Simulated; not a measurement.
# PdCl (element-swapped structure): how the settings move a relaxation, part 3 of 3

Aim: see which settings change the result for PdCl (element-swapped structure), by how much, and at what cost.

Reference level DFT PBE, plane waves, PAW, scalar-relativistic, no spin polarisation. Earlier steps stand in the parts before.

## (4) Variant: xc lda, hubbard.sites [{species: Pd, l: d, u_eff: 5.0}], hubbard.double_counting fll, ecutwfc 550 eV

input.yaml reads:

```yaml
crystal:
  lattice:
    - [3.05168, 0.0, 0.0]
    - [0.0, 3.05168, 0.0]
    - [0.0, 0.0, 3.65988]
  atoms:
    - { symbol: Cl, position: [0.0, 0.0, 0.0] }
    - { symbol: Pd, position: [0.5, 0.5, 0.5] }
  symmetry: { tolerance: 0.0003 }
kpoints:
  mp_grid: { grid: [6, 6, 5], shift: [0, 0, 0] }
magnetization:
  spin_polarized: false
scf:
  occupations: { method: fermi_dirac, width: 0.0179 }
hamiltonian:
  pseudopotentials: { kind: paw }
  xc: lda
  hubbard: { sites: [{ species: Pd, l: d, u_eff: 5.0 }], double_counting: fll }
basis:
  ecutwfc: "550 eV"
output:
  forces: true
  stress: true
  eigenvalues: true
  write_density: true
  write_potential: true
  elf: true
  volumetric_format: npy
relax:
  max_steps: 40
  cell: {}
```

On the command line:

```
> dft run input.yaml --threads 1 --pin off --max-ram 2560MiB --backend cpu --events-out ev --progress --plain --runs-dir out
```

Log (excerpt; [...] marks lines left out):

```text
Warning: RAYON_NUM_THREADS=1 ignored (pool sized by the plan → 1); use --threads N
Cl: projections on atomic orbitals take those of the free atom [Ne] 3s2 3p5, of charge +0.00 (hamiltonian.pseudopotentials.projection_atoms); the dataset's partial waves leave at most 2.1e-7 of an orbital's norm unspanned inside its sphere
[...]
--- Relaxed structure (6 steps of the walk, 6 accepted, 1 SCFs on fresh bases) ---
  F+E_penalty+E_count = -7886.85640624 eV   max|allowed force component| = 1.006e-29 eV/Å   (the final SCF, on the basis selected at the relaxed cell)
  cell:  # Å, volume = 30.5638 Å³
    - [3.1192643270592897, 1.0394827604031814e-33, 0.0]
    - [3.143939684053219e-34, 3.1192643270592897, 0.0]
    - [0.0, 0.0, 3.141249218129653]
  atoms:
    - { symbol: Cl, position: [1.4208871938251078e-33, -1.0847114022163402e-35, 0.0] }
    - { symbol: Pd, position: [0.5, 0.5, 0.5] }
```

It took 13 s on 1 thread of Arm Neoverse V2, shared host; peak memory 0.37 GiB.

Total energies don't compare across a change of functional; the final volume goes from 34.20 to 30.56 Å³. The Hubbard U and cutoff changed too.

## (5) Changing settings: dispersion d3bjatm

input.yaml reads:

```yaml
crystal:
  lattice:
    - [3.05168, 0.0, 0.0]
    - [0.0, 3.05168, 0.0]
    - [0.0, 0.0, 3.65988]
  atoms:
    - { symbol: Cl, position: [0.0, 0.0, 0.0] }
    - { symbol: Pd, position: [0.5, 0.5, 0.5] }
  symmetry: { tolerance: 0.0003 }
kpoints:
  mp_grid: { grid: [6, 6, 5], shift: [0, 0, 0] }
magnetization:
  spin_polarized: false
scf:
  occupations: { method: fermi_dirac, width: 0.0179 }
hamiltonian:
  pseudopotentials: { kind: paw }
  xc: pbe
  dispersion: d3bjatm
basis:
  ecutwfc: 420
output:
  forces: true
  stress: true
  eigenvalues: true
relax:
  max_steps: 40
  cell: {}
```

On the command line:

```
> dft run input.yaml --threads 1 --pin off --max-ram 2560MiB --backend cpu --events-out ev --progress --plain --runs-dir out
```

Log (excerpt; [...] marks lines left out):

```text
Warning: RAYON_NUM_THREADS=1 ignored (pool sized by the plan → 1); use --threads N
[...]
Pseudopotentials: kind: paw
Pseudopotential: Cl, paw, valence charge 7, recommended cutoff 420 eV (normal), Cl.paw
Pseudopotential: Pd, paw, valence charge 18, recommended cutoff 420 eV (normal), Pd.paw
Functional definition: PBE
[...]
Crystal: 2 atoms, lattice volume = 34.084 Å³
Basis set: ecut = 420 eV, 653 PW (Γ), exchange–correlation on 48×48×50 points (8 copies of the dense FFT grid, shifted against one another)
[...]
WARN: dispersion: an atom stands within reach of a switch of its C6 between two reference coordination numbers of its element: through that C6 alone, e_disp changes by 0.025 eV or more while the distances to its neighbours run over a stretch of 0.05 Å that contains this geometry (sites [...]
--- Relaxed structure (6 steps of the walk, 6 accepted, 1 SCFs on fresh bases) ---
  F+E_penalty+E_count = -8052.66338816 eV   max|allowed force component| = 3.155e-30 eV/Å   (the final SCF, on the basis selected at the relaxed cell)
  cell:  # Å, volume = 32.8372 Å³
    - [3.202132462576155, -1.8325486266508402e-33, 0.0]
    - [-1.8098896019009072e-33, 3.202132462576155, 0.0]
    - [0.0, 0.0, 3.2024917427666963]
  atoms:
    - { symbol: Cl, position: [-1.0137121104349072e-33, -2.5244192633398465e-34, 0.0] }
    - { symbol: Pd, position: [0.5, 0.5, 0.5] }
```

Wall time 9.4 s (1 thread of Arm Neoverse V2, shared host); peak memory 0.36 GiB.

The energy moves by -381.7 meV/atom, nearly all of it the dispersion term itself (-388.7 meV/atom); that offset belongs to the model and is no gain or loss of stability; the final volume goes from 34.20 to 32.84 Å³.

## (6) All runs together

This closing draws on all 3 parts.

```
                                                                                                    run     ending                                         energy change  pressure (GPa)  gap (eV)  force (eV/Å)  cycles   time
                                                                                              reference  converged                                                     0             0.0      0.00          0.00      50  9.5 s
                        1: hubbard.sites [{species: Pd, l: d, u_eff: 3.0}], hubbard.double_counting amf  converged  -19.2 meV/atom (U changed: no physical gain or loss)             0.0      0.00          0.00      49   12 s
2: xc lda, hubbard.sites [{species: Pd, l: d, u_eff: 5.0}], hubbard.double_counting fll, ecutwfc 550 eV  converged                                        not comparable             0.0      0.00          0.00      42   13 s
                                                                                  3: dispersion d3bjatm  converged      -381.7 meV/atom (offset of the dispersion model)             0.0      0.00          0.00      42  9.4 s
```

Times don't compare one to one where runs were asked for different outputs or read a saved state (see the inputs); cycles may leave out searches for a lower state.

**Reading.** A changed U is a change of model: its shifts are not errors of convergence.

Caveats on the reference run: it is run without spin, though an odd electron count or open d shells could carry moments; its mesh is coarse for a cell with so small a gap or none.
